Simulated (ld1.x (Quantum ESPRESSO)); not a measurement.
# Pseudopotential generation for Ni: RRKJ, PBE

Aim: build the potential from the settings below, then test how well it stands in for the atom: other configurations, scattering, ghost states and the plane-wave cutoff that it needs.

The numbers are computed with ld1.x (Quantum ESPRESSO) 7.5 (PBE, scalar-relativistic, spin-unpolarised reference atom).

**1. Settings**

The settings as typed:

* element: nickel (Ni, Z = 28)
* type: norm-conserving RRKJ (Kleinman–Bylander form)
* frozen core: [Ar]
* valence charge: 10
* reference configuration: 3d8 4s2 4p0
* partial waves: 4s (bound): rc 1.90 bohr; 3d (bound): rc 1.65 bohr; 4f channel at -0.1 Ry: rc 2.90 bohr; 4p (bound, empty): rc 3.50 bohr
* local potential: the p channel
* core correction: Bessel-smoothed model core inside 0.90 bohr

The nodes and maxima of the atom's own shells, from an earlier all-electron run, set the scale for the radii.

All-electron outer shells of the reference configuration (PBE, scalar-relativistic, ld1.x):

| shell | level (eV) | outermost node (bohr) | outermost maximum (bohr) |
| --- | --- | --- | --- |
| 3s | -111.06 | 0.30 | 0.64 |
| 3p | -71.39 | 0.27 | 0.65 |
| 3d | -8.87 | – | 0.63 |
| 4s | -5.64 | 0.92 | 2.24 |
| 4p | -1.22 | 1.00 | 3.17 |

**2. Generating the potential**

Contents of Ni.in:

```
 &input
   title='Ni', zed=28., rel=1, dft='PBE', iswitch=3,
   config='[Ar] 3d8 4s2 4p0 4f-2',
   nld=4, rlderiv=3.80, eminld=-3.0, emaxld=5.0, deld=0.02
 /
 &inputp
   pseudotype=2, tm=.false., rho0=0.001, lloc=1,
   nlcc=.true., new_core_ps=.true., rcore=0.90,
   file_pseudopw='Ni.UPF', file_wfcaegen='ae.wfc', file_wfcncgen='nc.wfc', file_beta='beta', file_chi='chi'
 /
4
4S  1  0   2.00   0.00  1.90  1.90  0.0
3D  3  2   8.00   0.00  1.65  1.65  0.0
4F  4  3  -2.00  -0.10  2.90  2.90  0.0
4P  2  1   0.00   0.00  3.50  3.50  0.0
 &test
   configts(1)='3d8 4s2 4p0'
 /
```

The run is started by

```bash
ld1.x < Ni.in > Ni.out
```

Output in Ni.out (without the banner and most projector matrices):

```text
     Program LD1 v.7.5
     --------------------------- All-electron run ----------------------------

     Ni
     scalar relativistic calculation

     atomic number is 28.00
     dft =PBE   lsd =0 sic =0 latt =0  beta=0.20 tr2=1.0E-14
     Exchange-correlation= PBE
                           (   1   4   3   4   0   0   0)
     mesh =1195 r(mesh) =  98.77016 a.u. xmin = -7.00 dx = 0.01250
     1 Ry =  13.60569312 eV, c = 137.03599908

     n l     nl                  e(Ry)          e(Ha)          e(eV)
     1 0     1S 1( 2.00)      -603.5861      -301.7930     -8212.2067
     2 0     2S 1( 2.00)       -72.1633       -36.0817      -981.8319
     2 1     2P 1( 6.00)       -62.0831       -31.0415      -844.6830
     3 0     3S 1( 2.00)        -8.1627        -4.0813      -111.0590
     3 1     3P 1( 6.00)        -5.2469        -2.6235       -71.3877
     3 2     3D 1( 8.00)        -0.6522        -0.3261        -8.8739
     4 0     4S 1( 2.00)        -0.4147        -0.2074        -5.6426
     4 1     4P 1( 0.00)        -0.0900        -0.0450        -1.2251

     final scf error:  5.8E-15 reached in  36 iterations

     Etot =   -3041.077413 Ry,   -1520.538706 Ha,  -41375.966038 eV

     Ekin =    3083.311555 Ry,    1541.655777 Ha,   41950.590818 eV
     Encl =   -7298.922555 Ry,   -3649.461277 Ha,  -99306.900411 eV
     Eh   =    1300.991314 Ry,     650.495657 Ha,   17700.888570 eV
     Exc  =    -126.457726 Ry,     -63.228863 Ha,   -1720.545015 eV

     normalization and overlap integrals

     s(1S/1S) =  1.000000  <r> =   0.0541  <r2> =    0.0039  r(max) =   0.0353
     s(2S/2S) =  1.000000  <r> =   0.2449  <r2> =    0.0708  r(max) =   0.2055
     s(2P/2P) =  1.000000  <r> =   0.2153  <r2> =    0.0569  r(max) =   0.1641
     s(3S/3S) =  1.000000  <r> =   0.7400  <r2> =    0.6327  r(max) =   0.6410
     s(3P/3P) =  1.000000  <r> =   0.7785  <r2> =    0.7159  r(max) =   0.6491
     s(3D/3D) =  1.000000  <r> =   1.0109  <r2> =    1.3884  r(max) =   0.6331
     s(4S/4S) =  1.000000  <r> =   2.8073  <r2> =    9.2343  r(max) =   2.2374
     s(4P/4P) =  1.000000  <r> =   4.3854  <r2> =   23.4935  r(max) =   3.1750

     ------------------------ End of All-electron run ------------------------

     --------------------- Generating NC pseudopotential ---------------------

      Generating local pot.: lloc=1, matching radius rcloc =   3.5000

      Computing core charge for nlcc:

       r > 0.91 : true rho core
      Core charge pseudized with two Bessel functions
      Integrated core pseudo-charge :  10.48

      Wfc   4S  rcut= 1.902  Estimated cut-off energy=       11.67 Ry
      Using 4 Bessel functions for this wfc, rho(0) = 0.001
      This function has    0 nodes for 0 < r <    1.902

      Wfc   3D  rcut= 1.637  Estimated cut-off energy=       87.94 Ry
      This function has    0 nodes for 0 < r <    1.637

      Wfc   4F  rcut= 2.909  Estimated cut-off energy=       32.74 Ry
      This function has    0 nodes for 0 < r <    2.909

     ------------------- End of pseudopotential generation -------------------

     [... the all-electron block is printed once more ...]


     Computing logarithmic derivative in   3.80595
     Computing logarithmic derivative in   3.80595
     Computing the partial wave expansion
     R is outside the sphere for l=    0 j= 0.00
       no projector for channel:   1
     R is outside the sphere for l=    2 j= 0.00
     R is outside the sphere for l=    3 j= 0.00

     ---------------------- Testing the pseudopotential ----------------------

     Ni
     scalar relativistic calculation

     atomic number is 28.00   valence charge is 10.00
     dft =PBE   lsd =0 sic =0 latt =0  beta=0.20 tr2=1.0E-14
     mesh =1195 r(mesh) =  98.77016 xmin = -7.00 dx = 0.01250

     n l     nl             e AE (Ry)        e PS (Ry)    De AE-PS (Ry)
     3 2     3D   1( 8.00)       -0.65222       -0.65222        0.00000
     1 0     4S   1( 2.00)       -0.41473       -0.41473        0.00000
     2 1     4P   1( 0.00)       -0.09004       -0.09004        0.00000

     eps = 7.2E-16  iter =  4

     Etot =   -3041.077413 Ry,   -1520.538706 Ha,  -41375.966038 eV
     Etotps =   -95.040691 Ry,     -47.520345 Ha,   -1293.094474 eV

     Ekin =      88.383506 Ry,      44.191753 Ha,    1202.518859 eV
     Encl =    -126.825399 Ry,     -63.412699 Ha,   -1725.547453 eV
     Ehrt =      68.007190 Ry,      34.003595 Ha,     925.284961 eV
     Ecxc =     -40.119852 Ry,     -20.059926 Ha,    -545.858394 eV
     (Ecc =     -22.896212 Ry,     -11.448106 Ha,    -311.518838 eV)
     Epseu=     -84.486136 Ry,     -42.243068 Ha,   -1149.492446 eV

     ---------------------- End of pseudopotential test ----------------------
```

Run time: 2.7 s. Hardware: 1 thread of Neoverse-V1, shared host. This counts the later configuration tests of the new file too.

Partial waves on a coarse radial grid (AE all-electron, PS pseudo):

| r (bohr) | 4s AE | 4s PS | 3d AE | 3d PS |
| --- | --- | --- | --- | --- |
| 0.175 | 0.1648 | 0.0143 | 0.2878 | 0.0411 |
| 0.350 | -0.1052 | 0.0319 | 0.7412 | 0.2727 |
| 0.525 | -0.2724 | 0.0589 | 0.9549 | 0.6717 |
| 0.700 | -0.2115 | 0.1034 | 0.9729 | 1.0196 |
| 0.875 | -0.0454 | 0.1704 | 0.8982 | 1.1223 |
| 1.050 | 0.1374 | 0.2574 | 0.7939 | 0.9851 |
| 1.225 | 0.2984 | 0.3541 | 0.6880 | 0.7676 |
| 1.400 | 0.4257 | 0.4468 | 0.5909 | 0.6036 |
| 1.575 | 0.5191 | 0.5247 | 0.5057 | 0.5058 |
| 1.750 | 0.5826 | 0.5832 | 0.4325 | 0.4325 |
| 1.925 | 0.6215 | 0.6215 | 0.3700 | 0.3700 |
| 2.100 | 0.6407 | 0.6407 | 0.3170 | 0.3170 |
| 2.275 | 0.6445 | 0.6445 | 0.2719 | 0.2719 |
| 2.450 | 0.6364 | 0.6364 | 0.2334 | 0.2334 |
| 2.625 | 0.6195 | 0.6195 | 0.2005 | 0.2005 |
| 2.800 | 0.5961 | 0.5961 | 0.1724 | 0.1724 |
| 2.975 | 0.5682 | 0.5682 | 0.1483 | 0.1483 |
| 3.150 | 0.5374 | 0.5374 | 0.1277 | 0.1277 |
| 3.325 | 0.5051 | 0.5051 | 0.1099 | 0.1099 |
| 3.500 | 0.4721 | 0.4721 | 0.0947 | 0.0947 |
| 3.675 | 0.4392 | 0.4392 | 0.0816 | 0.0816 |
| 3.850 | 0.4071 | 0.4071 | 0.0703 | 0.0703 |
| 4.025 | 0.3760 | 0.3760 | 0.0606 | 0.0606 |
| 4.200 | 0.3464 | 0.3464 | 0.0523 | 0.0523 |
| 4.375 | 0.3183 | 0.3183 | 0.0451 | 0.0451 |
| 4.550 | 0.2919 | 0.2919 | 0.0389 | 0.0389 |

(Continued in part 2 of 2.)
